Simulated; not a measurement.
This script for the program's Python interface starts 3 runs on CH3AlOS, SMILES O[C]([AlH2])=S. What input does the engine get in each?

`ip_ch3alos.py`
```python
'''Vertical ionisation energy and electron affinity of CH3AlOS.'''

import dft
from ase import Atoms


def energy_of(molecule, charge=0, unpaired=0):
    calc = molecule.calculation().basis(gaussian='def2-SVPD').functional('r2scan')
    if charge:
        calc = calc.charge(charge)
    if unpaired:
        calc = calc.spin('collinear', total=unpaired)
    return calc.run().report['free_energy_ev']

atoms = Atoms(['O', 'C', 'Al', 'S', 'H', 'H', 'H'], positions=[
    (-1.4296, 0.7281, -0.6642),
    (-0.6631, -0.334, -0.4674),
    (0.9836, -0.1702, 0.5438),
    (-1.0142, -1.7723, -1.0795),
    (-1.2296, 1.6763, -0.3247),
    (1.4495, 1.2579, 1.159),
    (1.9648, -1.4539, 0.7873),
])
system = dft.Crystal.molecule_from_ase(atoms)

# total-energy differences at one geometry
parent = energy_of(system, 0, 0)
cation = energy_of(system, 1, 1)
print(f'E(N)   = {parent:.5f} eV')
print(f'E(N-1) = {cation:.5f} eV  (1 unpaired)')
print(f'vertical ionisation energy {cation - parent:.3f} eV')
anion = energy_of(system, -1, 1)
print(f'E(N+1) = {anion:.5f} eV  (1 unpaired)')
print(f'vertical electron affinity {parent - anion:.3f} eV' + ('' if anion < parent else ' (unbound in this basis)'))
print(f'fundamental gap IP - EA = {cation + anion - 2 * parent:.3f} eV')
```

Run 1:
```yaml
crystal:
  periodic: [false, false, false]
  atoms:
    - { symbol: O, position_ang: [-1.4296, 0.7281, -0.6642] }
    - { symbol: C, position_ang: [-0.6631, -0.334, -0.4674] }
    - { symbol: Al, position_ang: [0.9836, -0.1702, 0.5438] }
    - { symbol: S, position_ang: [-1.0142, -1.7723, -1.0795] }
    - { symbol: H, position_ang: [-1.2296, 1.6763, -0.3247] }
    - { symbol: H, position_ang: [1.4495, 1.2579, 1.159] }
    - { symbol: H, position_ang: [1.9648, -1.4539, 0.7873] }
basis:
  gaussian:
    orbitals: def2-SVPD
hamiltonian:
  xc: r2scan
```

Run 2, against run 1:
```diff
+magnetization:
+  spin_polarized: true
+  initial_magnetization: 1.0
+total_charge: 1.0
```

Run 3, against run 1:
```diff
+magnetization:
+  spin_polarized: true
+  initial_magnetization: 1.0
+total_charge: -1.0
```

Running `python ip_ch3alos.py` prints:
```text
E(N)   = -20553.26827 eV
E(N-1) = -20544.70824 eV  (1 unpaired)
vertical ionisation energy 8.560 eV
E(N+1) = -20554.39553 eV  (1 unpaired)
vertical electron affinity 1.127 eV
fundamental gap IP - EA = 7.433 eV
```

At this unrelaxed geometry removing an electron costs 8.56 eV and adding one releases 1.13 eV.

Notes:
- Total energies depend on the basis set; only differences at equal settings carry meaning.
- The geometry is a force-field or estimated start, not a minimum of this method, and the basis set is short of its limit. All parts are taken at fixed geometry, without zero-point energy. At an unrelaxed start these energies can be a whole eV from those at the minimum, and a small affinity can change sign.
- Timing: 37 s on 1 thread of Arm Neoverse V2 (shared host), peak memory 0.3 GiB.
